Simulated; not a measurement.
**Si37PO30 interface cell: levels of theory**

The task, for Si37PO30 interface cell: compare levels of theory.

Computed with an electronic-structure code (DFT PBE, scalar-relativistic, plane waves, PAW, and further levels as typed in the inputs, unless a step's input says otherwise).

### 1 Starting point

The structure is triclinic, space group P1 (No. 1). The conventional cell has a = 7.680 Å, b = 7.680 Å, c = 19.781 Å, α = 90.10°, β = 100.53°, γ = 90.00°. Si (site symmetry 1) has 3 O at 1.63 to 1.65 Å as nearest neighbours. Around Si (site symmetry 1) lie 3 O at 1.61 to 1.66 Å. Si (site symmetry 1) is surrounded by 2 O at 1.66 to 1.68 Å. Si (site symmetry 1) is surrounded by 2 O at 1.65 to 1.68 Å. Si (site symmetry 1) is surrounded by 1 O at 1.69 Å. Si (site symmetry 1) has 1 O at 1.68 Å as nearest neighbours. Si (site symmetry 1) is surrounded by 4 Si at 2.31 to 2.37 Å. Si (site symmetry 1) has 4 Si at 2.35 to 2.47 Å as nearest neighbours. Only part of the 68 independent sites is listed.

The input asks for a charge of +1 e on the cell.

Structure file:

```xyz
68
Lattice="7.6800 0.0000 0.0069 0.0000 7.6796 -0.0790 0.0173 -3.8655 19.4892" Properties=species:S:1:pos:R:3 pbc="T T T"
Si    2.5188    1.7287    0.4726
Si    1.3131    5.8057    0.3251
Si    5.5998    1.8420    0.0987
Si    6.0342    5.4815    0.1067
Si    1.9435    0.3135   18.2545
Si    1.9098   -3.4034   18.0731
Si    5.7665   -0.1557   18.1373
Si    5.8919    3.6869   18.2596
Si    3.8433    0.0931   16.8332
Si    3.9096    3.7667   16.8756
Si    0.0288   -0.0019   16.8287
Si    7.6598    4.0761   16.6591
Si    3.8762    1.9497   15.3784
Si    3.7956   -1.9228   15.6041
Si    0.0530    1.9951   15.5250
Si    7.6107   -1.7875   15.2973
Si    5.8531    2.0178   14.0885
Si    5.6101   -1.8966   14.0794
Si    1.8973    1.8725   14.0777
Si    1.9678   -1.8675   14.1039
Si    5.7445    3.8670   12.5693
Si    5.7423    0.0549   12.8252
Si    1.9153    3.8296   12.8083
Si    1.9469   -0.0053   12.5953
Si    0.1066    4.1830   11.3640
Si    7.5752   -0.3434   11.4172
Si    3.7155    3.5032   11.3577
Si    3.9567    0.3735   11.3586
O     2.1197    3.2841    0.1814
O     1.0018    3.3034   19.0187
P     0.1469    1.7655    2.3647
Si    3.7412    5.6712    2.3107
Si    1.9053    3.7594    4.0635
Si    5.7493   -0.0856    4.0475
Si    3.8385    1.8486    5.7644
Si    7.6696    5.7134    5.7345
Si    5.7559    3.7949    7.4607
Si    1.9132   -0.0364    7.4982
Si    7.6833    1.9014    9.1930
Si    3.8327    5.7490    9.1421
O     0.6508    3.0470    3.2614
O     6.9808    0.6226    3.2016
O     4.5188    6.8513    3.1511
O     3.1543    4.4428    3.2252
O     2.6358    2.5832    4.9334
O     1.1882    4.9702    4.8969
O     6.4929    6.4354    4.8535
O     5.0042    1.1060    4.8856
O     4.5875    3.0364    6.6075
O     3.1137    0.6679    6.6403
O     0.7164   -0.7664    6.6558
O     6.9347    4.5365    6.6056
O     6.4679    2.5684    8.3112
O     5.0328    5.0385    8.2754
O     2.6074   -1.2735    8.3469
O     1.2190    1.2240    8.3130
O     1.5646    1.2190    1.7220
O     6.7831    2.2209    1.1932
O     4.8529    5.1864    1.2216
O     2.4184    6.1737    1.4820
O     4.1213    1.6716    0.8769
O     7.4973    5.4008    0.9212
O     0.4943    3.1519   10.1231
O     7.1958    0.6665   10.1544
O     7.6884   -1.9250   10.8796
O     4.3541   -0.6683   10.1281
O     3.3272    4.5431   10.1265
O     3.8156    1.9362   10.7768
```

### 2 Single point: Si37PO30 interface cell, no spin, charge +1

File input.yaml:

```yaml
crystal:
  lattice:
    - [7.67999694, 3.523e-05, 0.00685155]
    - [3.523e-05, 7.6795939, -0.07897777]
    - [0.01731342, -3.86552167, 19.48918547]
  atoms:
    - { symbol: Si, position: [0.32791034, 0.23773037, 0.02509988] }
    - { symbol: Si, position: [0.17093296, 0.76591163, 0.01972326] }
    - { symbol: Si, position: [0.7291293, 0.24277068, 0.00579209] }
    - { symbol: Si, position: [0.7856863, 0.71785357, 0.00810658] }
    - { symbol: Si, position: [0.25093781, 0.51328966, 0.93863909] }
    - { symbol: Si, position: [0.24658744, 0.02360598, 0.92735089] }
    - { symbol: Si, position: [0.74873961, 0.44893645, 0.93219154] }
    - { symbol: Si, position: [0.76504806, 0.95348531, 0.94050564] }
    - { symbol: Si, position: [0.49847593, 0.44770386, 0.86536053] }
    - { symbol: Si, position: [0.50710086, 0.92812827, 0.86947878] }
    - { symbol: Si, position: [0.00179745, 0.43527571, 0.86525168] }
    - { symbol: Si, position: [0.99543312, 0.96281226, 0.85833719] }
    - { symbol: Si, position: [0.50292866, 0.65230391, 0.79153905] }
    - { symbol: Si, position: [0.49241346, 0.15285229, 0.80109834] }
    - { symbol: Si, position: [0.00509205, 0.66210466, 0.79927783] }
    - { symbol: Si, position: [0.98920013, 0.16248278, 0.78522289] }
    - { symbol: Si, position: [0.76048558, 0.62775249, 0.72516553] }
    - { symbol: Si, position: [0.72885228, 0.11676508, 0.72263813] }
    - { symbol: Si, position: [0.24541196, 0.60861492, 0.72471527] }
    - { symbol: Si, position: [0.25459637, 0.12129129, 0.72408246] }
    - { symbol: Si, position: [0.74652242, 0.82972878, 0.64803529] }
    - { symbol: Si, position: [0.74620615, 0.338942, 0.65918038] }
    - { symbol: Si, position: [0.24790076, 0.83112613, 0.66047952] }
    - { symbol: Si, position: [0.25204281, 0.32522138, 0.64749858] }
    - { symbol: Si, position: [0.0125601, 0.83990461, 0.58649046] }
    - { symbol: Si, position: [0.98503162, 0.2504935, 0.58649283] }
    - { symbol: Si, position: [0.48246938, 0.75094927, 0.58564343] }
    - { symbol: Si, position: [0.51387183, 0.3425979, 0.58402376] }
    - { symbol: O, position: [0.27597617, 0.4331614, 0.01096529] }
    - { symbol: O, position: [0.12823497, 0.92321212, 0.97955602] }
    - { symbol: P, position: [0.01885018, 0.2915567, 0.1225097] }
    - { symbol: Si, position: [0.4868627, 0.79969696, 0.12163252] }
    - { symbol: Si, position: [0.2476097, 0.59564915, 0.21082895] }
    - { symbol: Si, position: [0.74813421, 0.09344488, 0.20779649] }
    - { symbol: Si, position: [0.49913379, 0.39030457, 0.29718058] }
    - { symbol: Si, position: [0.99797284, 0.89371484, 0.29751119] }
    - { symbol: Si, position: [0.74859806, 0.68810797, 0.38533941] }
    - { symbol: Si, position: [0.24824353, 0.18926188, 0.38541566] }
    - { symbol: Si, position: [0.99936152, 0.48582375, 0.47331427] }
    - { symbol: Si, position: [0.49798329, 0.98664069, 0.47291067] }
    - { symbol: O, position: [0.0843556, 0.48196735, 0.16926785] }
    - { symbol: O, position: [0.90858166, 0.16392674, 0.16461992] }
    - { symbol: O, position: [0.5880144, 0.97540372, 0.16542902] }
    - { symbol: O, position: [0.41033219, 0.66309062, 0.16803043] }
    - { symbol: O, position: [0.34262355, 0.46466946, 0.25489809] }
    - { symbol: O, position: [0.15413421, 0.77521978, 0.25434967] }
    - { symbol: O, position: [0.84485754, 0.96514975, 0.25265131] }
    - { symbol: O, position: [0.65102368, 0.27063939, 0.25155111] }
    - { symbol: O, position: [0.59656216, 0.56708391, 0.34112271] }
    - { symbol: O, position: [0.40465929, 0.25892164, 0.34162478] }
    - { symbol: O, position: [0.09251262, 0.07223717, 0.34177131] }
    - { symbol: O, position: [0.90218128, 0.76271913, 0.34171259] }
    - { symbol: O, position: [0.84120589, 0.55007458, 0.42838656] }
    - { symbol: O, position: [0.65434191, 0.87147859, 0.42791416] }
    - { symbol: O, position: [0.33853478, 0.0497878, 0.42836424] }
    - { symbol: O, position: [0.15775298, 0.37482621, 0.42800766] }
    - { symbol: O, position: [0.20351683, 0.20358575, 0.08910763] }
    - { symbol: O, position: [0.88307679, 0.32049939, 0.06221132] }
    - { symbol: O, position: [0.63173705, 0.70822399, 0.06532649] }
    - { symbol: O, position: [0.31471222, 0.84385036, 0.07934891] }
    - { symbol: O, position: [0.53652739, 0.24071432, 0.04578072] }
    - { symbol: O, position: [0.97609774, 0.72836835, 0.04987736] }
    - { symbol: O, position: [0.06317642, 0.67323251, 0.52212503] }
    - { symbol: O, position: [0.93577478, 0.3495961, 0.52211379] }
    - { symbol: O, position: [0.9998354, 0.03020313, 0.55800789] }
    - { symbol: O, position: [0.56576276, 0.17480441, 0.52018493] }
    - { symbol: O, position: [0.43204394, 0.85478044, 0.52290867] }
    - { symbol: O, position: [0.49556578, 0.53144814, 0.55494105] }
total_charge: 1
scf:
  occupations: { method: gaussian, width: 0.02 }
output:
  forces: true
  stress: false
  eigenvalues: true
kpoints:
  mp_grid: { grid: [2, 2, 1] }
hamiltonian:
  xc: pbe
```

Started as:

```bash
$ dft run input.yaml --threads 8 --pin off --max-ram 32768MiB --backend cpu --events-out ev --progress --plain --runs-dir out
```

The log of the run (excerpt; [...] marks lines left out):

```text
Warning: RAYON_NUM_THREADS=8 ignored (pool sized by the plan → 8); use --threads N
[...]
Pseudopotentials: kind: paw
Pseudopotential: Si, paw, valence charge 4, recommended cutoff 420 eV (normal), Si.paw
Pseudopotential: O, paw, valence charge 6, recommended cutoff 420 eV (normal), O.paw
Pseudopotential: P, paw, valence charge 5, recommended cutoff 420 eV (normal), P.paw
Functional definition: PBE
[...]
Crystal: 68 atoms, lattice volume = 1147.112 Å³
Basis set: ecut = 420 eV, 22421 PW (Γ), exchange–correlation on 108×108×270 points (8 copies of the dense FFT grid, shifted against one another)
Bands: 234, of which v1, the nominal top of the filled ones, is band 166 counted from 1 (165 counted from 0)
Symmetry: 1 space group operations
Space group: P1 (ITA 1), of the structure as read, at distance tolerance 1.0e-4 Å
k-points: 4
[...]
SCF iter   1: F=—  HF=-41346.117542 eV  |F-HF|=—  |Δ(HF+E_count)|=         —  Δρ=7.52e-3  dr2=2.79e0  ethr=1.77e-3  ⟨swp⟩=7.2  Hψ=5018  notcnv=0  defer=115
[...]
SCF iter  10: F=-41345.617391 eV  HF=-41345.617391 eV  |F-HF|=2.00e-8  |Δ(HF+E_count)|=   1.50e-7  Δρ=2.24e-6  dr2=8.48e-8  ethr=3.01e-11  ⟨swp⟩=14.5  Hψ=4499  notcnv=0
[...]
SCF converged after 10 iterations
Free energy (F): -41345.617391 eV
[...]
E sigma→0 (E₀):  -41345.617391 eV
Fermi energy:    5.293494 eV
[...]
--- Forces (eV/Å), atoms counted from 1 ---
  atom   1  Si     1.22380985     0.74098004    -2.16578918
  atom   2  Si    -0.00024907    -0.12828690    -0.51582902
  atom   3  Si    -1.44976036    -0.60166410    -1.72888668
  atom   4  Si    -0.06380250     0.08287964    -0.33635928
  atom   5  Si    -0.05621980     0.22846321    -0.32751000
  atom   6  Si     0.09565395    -0.05394797    -0.08556843
  atom   7  Si     0.08984479     0.10694041     0.09400904
  atom   8  Si     0.05797176    -0.04576682     0.05443025
[...]
--- Band table (eV) ---
[...]
```

Wall time 16 s (8 threads of Arm Neoverse V1, shared host); peak memory 5.1 GiB.

### 3 Single point: LDA

input.yaml, as its differences from that of step 2:

```diff
@@ -84,2 +84,2 @@
 hamiltonian:
-  xc: pbe
+  xc: lda
```

Started as:

```bash
$ dft run input.yaml --threads 8 --pin off --max-ram 32768MiB --backend cpu --events-out ev --progress --plain --runs-dir out
```

The log of the run (excerpt; [...] marks lines left out):

```text
Warning: RAYON_NUM_THREADS=8 ignored (pool sized by the plan → 8); use --threads N
[...]
[... 4 set-up lines as earlier in the session ...]
Functional definition: SPW92
[...]
Crystal: 68 atoms, lattice volume = 1147.112 Å³
Basis set: ecut = 420 eV, 22421 PW (Γ)
Bands: 234, of which v1, the nominal top of the filled ones, is band 166 counted from 1 (165 counted from 0)
[... 2 set-up lines as earlier in the session ...]
k-points: 4
[...]
SCF iter   1: F=—  HF=-39946.709575 eV  |F-HF|=—  |Δ(HF+E_count)|=         —  Δρ=6.55e-3  dr2=2.76e0  ethr=1.77e-3  ⟨swp⟩=7.2  Hψ=5020  notcnv=0  defer=130
[...]
SCF iter  11: F=-39946.172673 eV  HF=-39946.172673 eV  |F-HF|=1.24e-9  |Δ(HF+E_count)|=   1.34e-7  Δρ=1.42e-6  dr2=3.75e-8  ethr=3.01e-11  ⟨swp⟩=16.0  Hψ=3877  notcnv=0
[...]
SCF converged after 11 iterations
Free energy (F): -39946.172673 eV
[...]
E sigma→0 (E₀):  -39946.172673 eV
Fermi energy:    4.999590 eV
[...]
--- Forces (eV/Å), atoms counted from 1 ---
  atom   1  Si     1.23695497     0.88886582    -1.82338444
  atom   2  Si    -0.14703284     0.11521673    -0.29626545
  atom   3  Si    -1.47286778    -0.53733688    -1.34185521
  atom   4  Si    -0.00024283    -0.05025061     0.04891762
  atom   5  Si    -0.03757473     0.09228877    -0.02503197
  atom   6  Si    -0.08545920    -0.22480904     0.14387036
  atom   7  Si     0.09366115     0.12238233     0.15530485
  atom   8  Si     0.09931190    -0.01567092     0.08514355
[...]
--- Band table (eV) ---
[...]
```

Run time: 16 s. Hardware: 8 threads of Arm Neoverse V1, shared host; peak memory 5 GiB.

### 4 Single point: HSE06

input.yaml, as its differences from that of step 3:

```diff
@@ -84,2 +84,2 @@
 hamiltonian:
-  xc: lda
+  xc: hse06
```

Started as:

```bash
$ dft run input.yaml --threads 8 --pin off --max-ram 32768MiB --backend cpu --events-out ev --progress --plain --runs-dir out
```

The log of the run (excerpt; [...] marks lines left out):

```text
Warning: RAYON_NUM_THREADS=8 ignored (pool sized by the plan → 8); use --threads N
[...]
[... 4 set-up lines as earlier in the session ...]
Functional definition: HSE06
[...]
Crystal: 68 atoms, lattice volume = 1147.112 Å³
Basis set: ecut = 420 eV, 22421 PW (Γ), exchange–correlation on 108×108×270 points (8 copies of the dense FFT grid, shifted against one another)
Bands: 234, of which v1, the nominal top of the filled ones, is band 166 counted from 1 (165 counted from 0)
[... 2 set-up lines as earlier in the session ...]
k-points: 4
[...]
hybrid SCF converged: 3 outer / 18 inner (+8 warm-up), last move |dexx| = 2.80e-9 eV, tail = 4.86e-9 eV
Stability not checked: this state was not tested for a lower state beside it, because the functional holds exact exchange (a hybrid, or Hartree-Fock), whose exchange loop this test does not read (fock_operator; see scf.lower_state_search)
Free energy (F): -41360.009979 eV
Frozen-core exchange: fock
[...]
E sigma→0 (E₀):  -41360.009979 eV
Fermi energy:    5.281469 eV
[...]
--- Forces (eV/Å), atoms counted from 1 ---
  atom   1  Si     1.31261430     1.13239602    -1.97072436
  atom   2  Si    -0.20252374     0.27707656    -0.39372616
  atom   3  Si    -1.57620045    -0.55718405    -1.38294647
  atom   4  Si    -0.00658399    -0.02740716     0.09955894
  atom   5  Si    -0.04739072     0.05054538     0.05776343
  atom   6  Si    -0.16358418    -0.38412112     0.24727500
  atom   7  Si     0.10318007     0.16508281     0.14739361
  atom   8  Si     0.04776511     0.00652636     0.06222562
[...]
--- Band table (eV) ---
[...]
```

Run time: 11 min. Hardware: 8 threads of Arm Neoverse V1, shared host; peak memory 22 GiB.

### 5 Summary of results

```
step  level  energy (eV)  gap on the mesh (eV)    time
   2    PBE   -41345.617                  0.66    16 s
   3    LDA   -39946.173                  0.57    16 s
   4  HSE06   -41360.010                  1.50  11 min
```

Totals of different systems or levels have different zeros; only balanced differences at one level mean anything.

**Reading.** The gap on the mesh runs from 0.57 eV with LDA to 1.50 eV with HSE06.
